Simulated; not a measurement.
# Cu3W2: what a guessed cell relaxes into

Aim: relax a trial structure of Cu3W2 and see where it ends.

Program: an electronic-structure code. Level of theory: DFT PBE, scalar-relativistic, plane waves, PAW. These are calculated values, not measurements.

## 1. Starting point

It takes space group P6/mmm (No. 191, hexagonal). Conventional cell: a = 4.568 Å, b = 4.568 Å, c = 4.337 Å, α = 90.00°, β = 90.00°, γ = 120.00°. Around Cu (site symmetry mmm) lie 4 Cu at 2.28 Å and 2 W at 2.28 Å. W (site symmetry 6/mmm) is surrounded by 2 W at 2.17 Å and 6 Cu at 2.28 Å. Around W (site symmetry 6/mmm) lie 2 W at 2.17 Å.

Coordinates:

```
CELL_PARAMETERS angstrom
4.56774 0.00000 0.00000
-2.28387 3.95578 0.00000
0.00000 0.00000 4.33664
ATOMIC_POSITIONS crystal
Cu 0.50000 0.00000 0.50000
Cu 0.00000 0.50000 0.50000
Cu 0.50000 0.50000 0.50000
W 0.00000 0.00000 0.50000
W 0.00000 0.00000 0.00000
```

A structure generator made this guess: random cell by space group and Wyckoff sites (P6/mmm, No. 191). The dimensions are guesses.

## 2. A first look at the guess

File input.yaml:

```yaml
crystal:
  lattice:
    - [4.56773843, 0.0, 0.0]
    - [-2.28386921, 3.95577752, 0.0]
    - [0.0, 0.0, 4.33663954]
  atoms:
    - { symbol: Cu, position: [0.5, 0.0, 0.5] }
    - { symbol: Cu, position: [0.0, 0.5, 0.5] }
    - { symbol: Cu, position: [0.5, 0.5, 0.5] }
    - { symbol: W, position: [0.0, 0.0, 0.5] }
    - { symbol: W, position: [0.0, 0.0, 0.0] }
basis:
  ecutwfc: 420
kpoints:
  mp_grid: { grid: [6, 6, 4] }
hamiltonian:
  xc: pbe
scf:
  occupations: { method: gaussian, width: 0.1 }
  lower_state_search: "off"
output:
  forces: true
  stress: true
  eigenvalues: true
```

Command:

```bash
$ dft run input.yaml --threads 1 --pin off --max-ram 2560MiB --backend cpu --events-out ev --progress --plain --runs-dir out
```

Standard output (excerpt; [...] marks lines left out):

```text
Warning: RAYON_NUM_THREADS=1 ignored (pool sized by the plan → 1); use --threads N
[...]
Pseudopotentials: kind: paw
Pseudopotential: Cu, paw, valence charge 19, recommended cutoff 420 eV (normal), Cu.paw
Pseudopotential: W, paw, valence charge 14, recommended cutoff 420 eV (normal), W.paw
Functional definition: PBE
[...]
Crystal: 5 atoms, lattice volume = 78.359 Å³
Basis set: ecut = 420 eV, 1533 PW (Γ), exchange–correlation on 64×64×60 points (8 copies of the dense FFT grid, shifted against one another)
Bands: 51, of which v1, the nominal top of the filled ones, is band 43 counted from 1 (42 counted from 0)
Symmetry: 24 space group operations
Space group: P6/mmm (ITA 191), of the structure as read, at distance tolerance 4.3e-5 Å
[...]
SCF converged after 9 iterations
Free energy (F): -40633.709989 eV
[...]
E sigma→0 (E₀):  -40633.703536 eV
Entropy (-TS):   -0.012907 eV (-2.581 meV/atom)
Fermi energy:    16.260472 eV
[...]
--- Forces (eV/Å), atoms counted from 1 ---
  atom   1  Cu    -0.00000000     0.00000000     0.00000000
  atom   2  Cu    -0.00000000     0.00000000    -0.00000000
  atom   3  Cu    -0.00000000     0.00000000     0.00000000
  atom   4  W      0.00000000    -0.00000000     0.00000000
  atom   5  W     -0.00000000     0.00000000     0.00000000
[...]
--- Stress (GPa, compression-positive) ---
       55.521104       0.000000       0.000000
        0.000000      55.521104       0.000000
        0.000000       0.000000      41.175426
  P = ⅓ Tr σ = 50.7392 GPa (507.392 kbar)
--- Band table (eV; the first three rows and the last of 21) ---
[...]
```

It took 9.3 s on 1 thread of Intel Xeon at 2.50GHz (Skylake/Cascade Lake), shared host; peak memory 0.41 GiB.

From the probe: pressure 50.7 GPa, largest force 0.00 eV/Å, gap on this mesh none (metal). A guess like this is first relaxed loosely on the coarse mesh.

## 3. Rough relaxation on the coarse mesh

Changes to input.yaml since step 2:

```diff
@@ -24 +24,6 @@
   eigenvalues: true
+relax:
+  adjacent_minimum: "off"
+  f_tol: 0.04
+  max_steps: 70
+  cell: { stress_tol: 0.4 }
```

Command:

```bash
$ dft run input.yaml --threads 1 --pin off --max-ram 2560MiB --backend cpu --events-out ev --progress --plain --runs-dir out
```

Standard output:

```text
Warning: RAYON_NUM_THREADS=1 ignored (pool sized by the plan → 1); use --threads N
Engine: dft, x86_64-unknown-linux-gnu
[... 4 set-up lines as earlier in the session ...]
  parameter kappa = 0.804
  parameter beta = 0.06672455060314922
  exchange = pbe_x(kappa = kappa, mu = beta*pi^2/3)
  correlation = pbe_c(beta = beta)
Crystal: 5 atoms, lattice volume = 78.359 Å³
Basis set: ecut = 420 eV, 1533 PW (Γ), exchange–correlation on 64×64×60 points (8 copies of the dense FFT grid, shifted against one another)
Bands: 51, of which v1, the nominal top of the filled ones, is band 43 counted from 1 (42 counted from 0)
[... 2 set-up lines as earlier in the session ...]
k-points: 21 of 144
Non-local potential: Cu, projectors of the file, l = 0: 3, l = 1: 2, l = 2: 3, l = 3: 1
Non-local potential: W, projectors of the file, l = 0: 3, l = 1: 2, l = 2: 2, l = 3: 1
PAW form: soft (Blöchl's): semilocal exchange-correlation on the pseudo side does not see the compensation charge
PAW one-centre angular grid: Cu, 590 points (default); XC on 64 Gauss nodes
PAW one-centre angular grid: W, 590 points (default); XC on 64 Gauss nodes
Initial density: superposition of atomic densities (neutral atoms: chi_scale 0, normalization atom), corrected by the library's trained network
Initial wavefunctions: pseudopotential atomic-orbital guess
Functional: x = pbe(κ = 0.804, μ = 0.2195149727645171), c = pbe(β = 0.06672455060314922)
SCF iter   1: F=—  HF=-40633.772691 eV  |F-HF|=—  |Δ(HF+E_count)|=         —  Δρ=1.63e-2  dr2=2.28e-1  ethr=1.77e-3  ⟨swp⟩=6.0  Hψ=3716  notcnv=0
preconditioner: auto → LDOS  [insulator: Δε(μ)=0.233 eV  Ē_g=6.905 eV  σ=0.100 eV  W_gap=0.84  n_scr=26 (ndim 8)  ℏωp=28.1 eV  f_vac=0.093  D(μ)=1.35/eV (n_scr^D=8)  ε∞_Penn≈17.6  β→1.0]
SCF iter   2: F=—  HF=-40633.759233 eV  |F-HF|=—  |Δ(HF+E_count)|=   1.35e-2  Δρ=1.62e-2  dr2=1.63e-1  ethr=2.68e-4  ⟨swp⟩=2.8  Hψ=1991  notcnv=0  defer=50
SCF iter   3: F=—  HF=-40633.720257 eV  |F-HF|=—  |Δ(HF+E_count)|=   3.90e-2  Δρ=9.27e-3  dr2=3.65e-2  ethr=1.92e-4  ⟨swp⟩=2.0  Hψ=1872  notcnv=0  defer=50
SCF iter   4: F=—  HF=-40633.710390 eV  |F-HF|=—  |Δ(HF+E_count)|=   9.87e-3  Δρ=1.44e-3  dr2=2.27e-3  ethr=4.29e-5  ⟨swp⟩=2.0  Hψ=1626  notcnv=0  defer=49
SCF iter   5: F=—  HF=-40633.709985 eV  |F-HF|=—  |Δ(HF+E_count)|=   4.05e-4  Δρ=4.04e-4  dr2=1.41e-4  ethr=2.68e-6  ⟨swp⟩=2.1  Hψ=1472  notcnv=0  defer=49
SCF iter   6: F=—  HF=-40633.710002 eV  |F-HF|=—  |Δ(HF+E_count)|=   1.69e-5  Δρ=2.50e-4  dr2=6.93e-5  ethr=1.66e-7  ⟨swp⟩=2.0  Hψ=1481  notcnv=0  defer=49
SCF iter   7: F=—  HF=-40633.709989 eV  |F-HF|=—  |Δ(HF+E_count)|=   1.29e-5  Δρ=4.31e-5  dr2=1.53e-6  ethr=8.16e-8  ⟨swp⟩=1.5  Hψ=1059  notcnv=0  defer=49
SCF iter   8: F=—  HF=-40633.709989 eV  |F-HF|=—  |Δ(HF+E_count)|=   1.36e-7  Δρ=1.55e-5  dr2=1.40e-7  ethr=1.80e-9  ⟨swp⟩=2.1  Hψ=1493  notcnv=0  defer=49
SCF iter   9: F=-40633.709989 eV  HF=-40633.709989 eV  |F-HF|=4.90e-9  |Δ(HF+E_count)|=   1.38e-8  Δρ=2.94e-6  dr2=5.02e-9  ethr=1.18e-10  ⟨swp⟩=9.8  Hψ=3953  notcnv=0
SCF 1 converged in 9 iterations: F = -40633.709989 eV  dr2 = 5.02e-9
relax step   1: F+E_penalty+E_count = -40633.70998947 eV  Δ(F+E_penalty+E_count) = +0.000e0 eV  max|allowed force component| = 2.360e-28 eV/Å  Δτ_max = 0.0000 Å  P = +50.739 GPa  Ω = 78.359 Å³  (9 SCF iters, dr2 threshold 1.00e-7 eV, accepted)
Crystal: 5 atoms, lattice volume = 88.961 Å³
Basis set: ecut = 420 eV, 1725 PW (Γ), exchange–correlation on 64×64×60 points (8 copies of the dense FFT grid, shifted against one another)
Initial density: handed on by an earlier stage of this run
Initial wavefunctions: those handed on with the density
iter 1 solved again at ethr=1.72e-3 eV; its pass at ethr=3.10e-3 eV (dr2=1.46e0 eV) is discarded
SCF iter   1: F=—  HF=-40636.140889 eV  |F-HF|=—  |Δ(HF+E_count)|=         —  Δρ=3.81e-2  dr2=1.46e0  ethr=1.72e-3  ⟨swp⟩=1.0  Hψ=5138  notcnv=0
preconditioner: auto → LDOS  [insulator: Δε(μ)=0.186 eV  Ē_g=6.339 eV  σ=0.100 eV  W_gap=0.81  n_scr=26 (ndim 8)  ℏωp=26.4 eV  f_vac=0.110  D(μ)=1.38/eV (n_scr^D=8)  ε∞_Penn≈18.4  β→1.0]
SCF iter   2: F=—  HF=-40636.643213 eV  |F-HF|=—  |Δ(HF+E_count)|=   5.02e-1  Δρ=9.76e-2  dr2=6.97e0  ethr=1.72e-3  ⟨swp⟩=3.3  Hψ=2189  notcnv=0  defer=8  recentre
SCF iter   3: F=—  HF=-40635.929965 eV  |F-HF|=—  |Δ(HF+E_count)|=   7.13e-1  Δρ=1.77e-2  dr2=2.71e-1  ethr=1.72e-3  ⟨swp⟩=2.9  Hψ=1886  notcnv=0  defer=40
SCF iter   4: F=—  HF=-40635.888011 eV  |F-HF|=—  |Δ(HF+E_count)|=   4.20e-2  Δρ=3.53e-3  dr2=1.19e-2  ethr=3.19e-4  ⟨swp⟩=2.0  Hψ=1386  notcnv=0  defer=44
SCF iter   5: F=—  HF=-40635.887876 eV  |F-HF|=—  |Δ(HF+E_count)|=   1.34e-4  Δρ=3.07e-3  dr2=9.24e-3  ethr=1.40e-5  ⟨swp⟩=2.0  Hψ=1628  notcnv=0  defer=44
SCF iter   6: F=—  HF=-40635.887147 eV  |F-HF|=—  |Δ(HF+E_count)|=   7.29e-4  Δρ=2.15e-3  dr2=3.59e-3  ethr=1.09e-5  ⟨swp⟩=1.0  Hψ=1043  notcnv=0  defer=44
SCF iter   7: F=—  HF=-40635.886714 eV  |F-HF|=—  |Δ(HF+E_count)|=   4.34e-4  Δρ=6.53e-4  dr2=3.88e-4  ethr=4.23e-6  ⟨swp⟩=1.2  Hψ=1035  notcnv=0  defer=44
SCF iter   8: F=—  HF=-40635.886663 eV  |F-HF|=—  |Δ(HF+E_count)|=   5.02e-5  Δρ=2.08e-4  dr2=2.68e-5  ethr=4.56e-7  ⟨swp⟩=1.4  Hψ=1047  notcnv=0  defer=44
SCF iter   9: F=—  HF=-40635.886659 eV  |F-HF|=—  |Δ(HF+E_count)|=   4.75e-6  Δρ=4.89e-5  dr2=2.08e-6  ethr=3.16e-8  ⟨swp⟩=2.0  Hψ=1472  notcnv=0  defer=44
SCF iter  10: F=-40635.886658 eV  HF=-40635.886658 eV  |F-HF|=4.37e-10  |Δ(HF+E_count)|=   2.17e-7  Δρ=4.99e-6  dr2=1.74e-8  ethr=5.88e-10  ⟨swp⟩=10.1  Hψ=4768  notcnv=0
SCF 2 converged in 10 iterations: F = -40635.886658 eV  dr2 = 1.74e-8
relax step   2: F+E_penalty+E_count = -40635.88665834 eV  Δ(F+E_penalty+E_count) = -2.177e0 eV  max|allowed force component| = 5.743e-29 eV/Å  Δτ_max = 0.0000 Å  P = +19.821 GPa  Ω = 88.961 Å³  energy of the carried Pulay correction = -5.753e-3 eV  (10 SCF iters, dr2 threshold 5.00e-7 eV, accepted)
Crystal: 5 atoms, lattice volume = 97.264 Å³
Basis set: ecut = 420 eV, 1917 PW (Γ), exchange–correlation on 64×64×60 points (8 copies of the dense FFT grid, shifted against one another)
iter 1 solved again at ethr=8.92e-4 eV; its pass at ethr=3.10e-3 eV (dr2=7.59e-1 eV) is discarded
SCF iter   1: F=—  HF=-40636.724799 eV  |F-HF|=—  |Δ(HF+E_count)|=         —  Δρ=2.79e-2  dr2=7.58e-1  ethr=8.92e-4  ⟨swp⟩=1.0  Hψ=5338  notcnv=0
preconditioner: auto → LDOS  [metal: Δε(μ)=0.037 eV  Ē_g=5.704 eV  σ=0.100 eV  W_gap=0.21  n_scr=26 (ndim 8)  ℏωp=25.3 eV  f_vac=0.124  D(μ)=3.30/eV (n_scr^D=20)  β→1.0]
SCF iter   2: F=—  HF=-40636.842331 eV  |F-HF|=—  |Δ(HF+E_count)|=   1.18e-1  Δρ=4.81e-2  dr2=1.32e0  ethr=8.92e-4  ⟨swp⟩=3.0  Hψ=2124  notcnv=0
SCF iter   3: F=—  HF=-40636.633764 eV  |F-HF|=—  |Δ(HF+E_count)|=   2.09e-1  Δρ=1.43e-2  dr2=1.24e-1  ethr=8.92e-4  ⟨swp⟩=2.0  Hψ=1757  notcnv=0  defer=27
SCF iter   4: F=—  HF=-40636.611399 eV  |F-HF|=—  |Δ(HF+E_count)|=   2.24e-2  Δρ=3.78e-3  dr2=1.21e-2  ethr=1.46e-4  ⟨swp⟩=2.0  Hψ=1595  notcnv=0  defer=27
SCF iter   5: F=—  HF=-40636.609679 eV  |F-HF|=—  |Δ(HF+E_count)|=   1.72e-3  Δρ=5.28e-4  dr2=3.39e-4  ethr=1.42e-5  ⟨swp⟩=2.0  Hψ=1404  notcnv=0  defer=32
SCF iter   6: F=—  HF=-40636.609758 eV  |F-HF|=—  |Δ(HF+E_count)|=   7.91e-5  Δρ=3.93e-4  dr2=1.46e-4  ethr=3.99e-7  ⟨swp⟩=2.1  Hψ=1468  notcnv=0  defer=34
SCF iter   7: F=—  HF=-40636.609752 eV  |F-HF|=—  |Δ(HF+E_count)|=   6.88e-6  Δρ=1.22e-4  dr2=1.44e-5  ethr=1.71e-7  ⟨swp⟩=1.1  Hψ=1032  notcnv=0  defer=34
SCF iter   8: F=—  HF=-40636.609750 eV  |F-HF|=—  |Δ(HF+E_count)|=   1.19e-6  Δρ=2.75e-5  dr2=8.91e-7  ethr=1.70e-8  ⟨swp⟩=1.5  Hψ=1078  notcnv=0  defer=34
SCF iter   9: F=-40636.609750 eV  HF=-40636.609750 eV  |F-HF|=5.66e-8  |Δ(HF+E_count)|=   1.08e-8  Δρ=7.72e-6  dr2=7.05e-8  ethr=5.88e-10  ⟨swp⟩=8.3  Hψ=3854  notcnv=0
SCF 3 converged in 9 iterations: F = -40636.609750 eV  dr2 = 7.05e-8
relax step   3: F+E_penalty+E_count = -40636.60975036 eV  Δ(F+E_penalty+E_count) = -7.231e-1 eV  max|allowed force component| = 3.061e-29 eV/Å  Δτ_max = 0.0000 Å  P = +5.733 GPa  Ω = 97.264 Å³  energy of the carried Pulay correction = -1.001e-2 eV  (9 SCF iters, dr2 threshold 5.00e-7 eV, accepted)
[... 14 lines left out ...]
relax step   4: F+E_penalty+E_count = -40636.70487573 eV  Δ(F+E_penalty+E_count) = -9.513e-2 eV  max|allowed force component| = 4.901e-29 eV/Å  Δτ_max = 0.0000 Å  P = -1.468 GPa  Ω = 103.286 Å³  energy of the carried Pulay correction = -1.297e-2 eV  (9 SCF iters, dr2 threshold 5.00e-7 eV, accepted)
[... 12 lines left out ...]
relax step   5: F+E_penalty+E_count = -40636.71276399 eV  Δ(F+E_penalty+E_count) = -7.888e-3 eV  max|allowed force component| = 1.168e-29 eV/Å  Δτ_max = 0.0000 Å  P = +0.145 GPa  Ω = 101.767 Å³  energy of the carried Pulay correction = -1.227e-2 eV  (7 SCF iters, dr2 threshold 5.00e-7 eV, accepted)
[... 15 lines left out ...]
relax step   6: F+E_penalty+E_count = -40636.75408911 eV  Δ(F+E_penalty+E_count) = -4.133e-2 eV  max|allowed force component| = 1.561e-29 eV/Å  Δτ_max = 0.0000 Å  P = +1.038 GPa  Ω = 101.767 Å³  stress off target by 1.05e0 GPa  SCF on the basis re-selected at this cell (its energy is not comparable with the rows above)  (10 SCF iters)
[... 13 lines left out ...]
relax step   7: F+E_penalty+E_count = -40636.75730647 eV  Δ(F+E_penalty+E_count) = -3.217e-3 eV  max|allowed force component| = 6.103e-29 eV/Å  Δτ_max = 0.0000 Å  P = +0.114 GPa  Ω = 102.778 Å³  energy of the carried Pulay correction = -3.799e-4 eV  (7 SCF iters, dr2 threshold 5.00e-7 eV, accepted)
iter 1 solved again at ethr=2.46e-7 eV; its pass at ethr=3.10e-3 eV (dr2=2.09e-4 eV) is discarded
SCF iter   1: F=—  HF=-40636.755848 eV  |F-HF|=—  |Δ(HF+E_count)|=         —  Δρ=3.12e-4  dr2=2.66e-6  ethr=2.46e-7  ⟨swp⟩=3.8  Hψ=6461  notcnv=0
preconditioner: auto → LDOS  [metal: Δε(μ)=0.011 eV  Ē_g=5.218 eV  σ=0.100 eV  W_gap=0.06  n_scr=26 (ndim 8)  ℏωp=24.6 eV  f_vac=0.131  D(μ)=6.13/eV (n_scr^D=70)  β→1.0]
SCF iter   2: F=—  HF=-40636.757656 eV  |F-HF|=—  |Δ(HF+E_count)|=   1.81e-3  Δρ=2.69e-5  dr2=1.12e-6  ethr=3.13e-9  ⟨swp⟩=2.5  Hψ=1630  notcnv=0
SCF iter   3: F=—  HF=-40636.757656 eV  |F-HF|=—  |Δ(HF+E_count)|=   1.17e-7  Δρ=2.65e-5  dr2=4.49e-7  ethr=1.32e-9  ⟨swp⟩=2.0  Hψ=1527  notcnv=0
SCF iter   4: F=—  HF=-40636.757656 eV  |F-HF|=—  |Δ(HF+E_count)|=   4.98e-8  Δρ=1.74e-5  dr2=2.08e-7  ethr=5.28e-10  ⟨swp⟩=2.0  Hψ=1501  notcnv=0
SCF iter   5: F=—  HF=-40636.757656 eV  |F-HF|=—  |Δ(HF+E_count)|=   8.94e-8  Δρ=8.39e-6  dr2=6.54e-8  ethr=2.45e-10  ⟨swp⟩=1.4  Hψ=1083  notcnv=0
SCF iter   6: F=—  HF=-40636.757656 eV  |F-HF|=—  |Δ(HF+E_count)|=   7.29e-9  Δρ=2.60e-6  dr2=6.36e-9  ethr=7.70e-11  ⟨swp⟩=1.4  Hψ=1178  notcnv=0
SCF iter   7: F=-40636.757656 eV  HF=-40636.757656 eV  |F-HF|=6.62e-10  |Δ(HF+E_count)|=  8.00e-11  Δρ=8.56e-7  dr2=7.37e-10  ethr=3.76e-12  ⟨swp⟩=4.2  Hψ=3403  notcnv=0
SCF 8 converged in 7 iterations: F = -40636.757656 eV  dr2 = 7.37e-10
relax step   8: F+E_penalty+E_count = -40636.75765630 eV  Δ(F+E_penalty+E_count) = -3.498e-4 eV  max|allowed force component| = 7.263e-29 eV/Å  Δτ_max = 0.0000 Å  P = +0.106 GPa  Ω = 102.778 Å³  stress off target by 1.09e-1 GPa  SCF on the basis re-selected at this cell (its energy is not comparable with the rows above)  (7 SCF iters)
basis re-selected at this cell: Δ(F+E_penalty+E_count) = -3.498e-4 eV, ΔP = -0.008 GPa vs the last step (what re-selecting the basis moved, of the pressure what is left beyond the Pulay correction that the steps carried, after the strain that the cell walked since its last selection, with what the two solves' SCF thresholds leave and, on support functions, any second-order correction that the steps lacked; it is no measure of the basis error at this ecutwfc). This SCF's stress stands 1.09e-1 GPa from its target on what of the cell is left free (relax.cell.stress_tol is 4.00e-1 GPa) and its largest allowed force component is 7.26e-29 eV/Å (relax.f_tol is 4.00e-2 eV/Å): within both
SCF converged after 7 iterations
Free energy (F): -40636.757656 eV
Harris-Foulkes:  -40636.757656 eV  (|F-HF|=6.62e-10)
Internal energy: -40636.727021 eV  (E = F + TS)
E sigma→0 (E₀):  -40636.742339 eV
Entropy (-TS):   -0.030636 eV (-6.127 meV/atom)
Fermi energy:    11.230109 eV
--- Per-component energies (eV) ---
  E_band       = -1865.334341
  E_kinetic    = 1792.479848
  E_local      = -19481.379418  (includes V_loc(G=0)·N_el)
  E_nonlocal   = 1177.135655
  E_hartree    = 8532.277266
  E_xc         = -794.168272
  E_vxc        = -813.122850  (∫ρ·V_xc dr)
  E_paw        = -22114.224349  (= ΣΔE_a)
  E_vpaw       = -1604.999268  (= ΣTr[D̂ρ^β])
  E_aug_tail   = 0.000730  (compensation charges beyond the density's cutoff)
  E_ewald      = -9748.848482
  E_smearing   = -0.030636  (= −TS)
  E_closure    = 0.000000  (closes the sum)
  Σ components = -40636.757656   (vs F -40636.757656, Δ=0.00e0)
--- Forces (eV/Å), atoms counted from 1 ---
  atom   1  Cu     0.00000000     0.00000000     0.00000000
  atom   2  Cu    -0.00000000     0.00000000     0.00000000
  atom   3  Cu     0.00000000     0.00000000     0.00000000
  atom   4  W     -0.00000000    -0.00000000     0.00000000
  atom   5  W      0.00000000    -0.00000000     0.00000000
  max |Σ_I F_I| component: 1.05e-28 eV/Å
--- Stress (GPa, compression-positive) ---
        0.104448      -0.000000       0.000000
       -0.000000       0.104448       0.000000
        0.000000       0.000000       0.109276
  P = ⅓ Tr σ = 0.1061 GPa (1.061 kbar)
--- Band table (eV; the first three rows and the last of 21) ---
  k-point 0: bands = ["-101.3584", "-101.3506", "-101.3506", "-63.2510", "-62.4346", "-58.9501", "-58.9501", "-58.9179", "-58.7655", "-58.6920", "-58.6920", "-58.5172", "-58.5092", "-58.5092", "-29.1084", "-27.4670", "-27.4670", "-26.6647", "-26.6647", "-25.5598", "3.7546", "5.8946", "6.4058", "6.4058", "6.6221", "6.6221", "6.9443", "8.0601", "8.0680", "8.3511", "8.3511", "8.9191", "8.9191", "8.9691", "9.2216", "9.2216", "9.4834", "9.4834", "9.5671", "10.7461", "10.7461", "12.0728", "12.2358", "12.3839", "12.4056", "12.4056", "12.8039", "12.8039", "16.3454", "16.3454", "17.3115"]
  k-point 1: bands = ["-101.3584", "-101.3506", "-101.3506", "-63.2257", "-62.4627", "-58.9501", "-58.9501", "-58.9179", "-58.7655", "-58.6920", "-58.6920", "-58.5172", "-58.5092", "-58.5092", "-28.6637", "-27.4348", "-27.4348", "-26.7021", "-26.7021", "-26.1477", "4.1143", "6.4521", "6.4521", "6.9508", "7.0387", "7.0387", "7.0989", "8.0338", "8.3377", "8.3545", "8.3545", "8.9669", "9.0182", "9.0182", "9.2418", "9.2418", "9.5219", "9.5219", "9.5671", "9.8418", "10.7801", "10.7801", "12.0464", "12.0464", "12.3332", "12.3332", "12.3967", "14.1794", "15.6183", "15.6183", "17.3945"]
  k-point 2: bands = ["-101.3583", "-101.3505", "-101.3505", "-63.1984", "-62.4929", "-58.9500", "-58.9500", "-58.9179", "-58.7655", "-58.6919", "-58.6919", "-58.5172", "-58.5092", "-58.5092", "-27.7094", "-27.3989", "-27.3989", "-27.2416", "-26.7431", "-26.7431", "4.4490", "6.4987", "6.4987", "6.9582", "7.5416", "7.5416", "8.0083", "8.0488", "8.3577", "8.3577", "8.5969", "8.9646", "9.1398", "9.1398", "9.2782", "9.2782", "9.5671", "9.7091", "9.7091", "10.8471", "10.8471", "11.2675", "11.2776", "11.2776", "11.5979", "11.8403", "11.8403", "12.5709", "15.2147", "15.2147", "17.5923"]
  k-point 20: bands = ["-101.3545", "-101.3545", "-101.3506", "-63.1984", "-62.4942", "-58.9463", "-58.9336", "-58.9336", "-58.7291", "-58.7291", "-58.6937", "-58.5132", "-58.5132", "-58.5092", "-27.7094", "-27.3993", "-27.3993", "-27.2418", "-26.7498", "-26.7498", "6.9064", "7.0213", "7.0213", "7.7224", "7.7677", "7.8788", "7.8788", "8.1696", "8.1696", "8.1747", "8.1747", "8.3197", "8.3197", "8.7749", "8.7749", "9.0697", "9.1852", "9.4180", "9.9773", "9.9773", "10.6485", "10.6485", "10.8495", "11.3508", "11.3508", "11.3669", "11.4780", "12.5935", "12.5935", "14.5139", "14.5139"]
--- Relaxed structure (6 steps of the walk, 6 accepted, 2 SCFs on fresh bases) ---
  F+E_penalty+E_count = -40636.75765630 eV   max|allowed force component| = 7.263e-29 eV/Å   (the final SCF, on the basis selected at the relaxed cell)
  cell:  # Å, volume = 102.7782 Å³
    - [5.065461577638153, -3.2013056814435035e-9, -8.325965340102136e-33]
    - [-2.5327307860466646, 4.386818409729294, 4.1629826654941276e-33]
    - [-7.904723759421594e-33, 0.0, 4.625220385873306]
  atoms:
    - { symbol: Cu, position: [0.5, -5.169878828456423e-26, 0.5] }
    - { symbol: Cu, position: [7.802570053242362e-34, 0.5, 0.5] }
    - { symbol: Cu, position: [0.5, 0.49999999999999994, 0.5] }
    - { symbol: W, position: [-1.2149204821308792e-34, 1.5620254604976756e-35, 0.5] }
    - { symbol: W, position: [1.570638821440846e-34, 1.0548743544086913e-35, 4.441065314797262e-36] }
```

Wall time 95 s (1 thread of Intel Xeon at 2.50GHz (Skylake/Cascade Lake), shared host); peak memory 0.45 GiB.

The steps of the relaxation:

```csv
step,E - E(step 1) (eV/cell),largest force component (eV/Å),pressure (GPa),volume (Å³)
1,0.0000,0.0000,50.74,78.36
2,-2.1767,0.0000,19.82,88.96
3,-2.8998,0.0000,5.73,97.26
4,-2.9949,0.0000,-1.47,103.29
5,-3.0028,0.0000,0.14,101.77
6,-3.0441,0.0000,1.04,101.77
7,-3.0473,0.0000,0.11,102.78
8,-3.0477,0.0000,0.11,102.78
```

Step 1 is the start. Steps 6, 8 each repeat the geometry before them on a plane-wave basis chosen anew, so the energy can jump there without any move.

|  | before | after | change |
| --- | --- | --- | --- |
| a (Å) | 4.568 | 5.065 | +10.9 % |
| b (Å) | 4.568 | 5.065 | +10.9 % |
| c (Å) | 4.337 | 4.625 | +6.7 % |
| volume (Å³/atom) | 15.67 | 20.56 | +31.2 % |
| shortest distance (Å) | 2.168 | 2.313 | +6.7 % |
| space group (0.01 Å) | P6/mmm | P6/mmm | same |

The run keeps the 24 symmetry operations of the start, so it could not have lowered the symmetry.

[end of part 1 of 2]
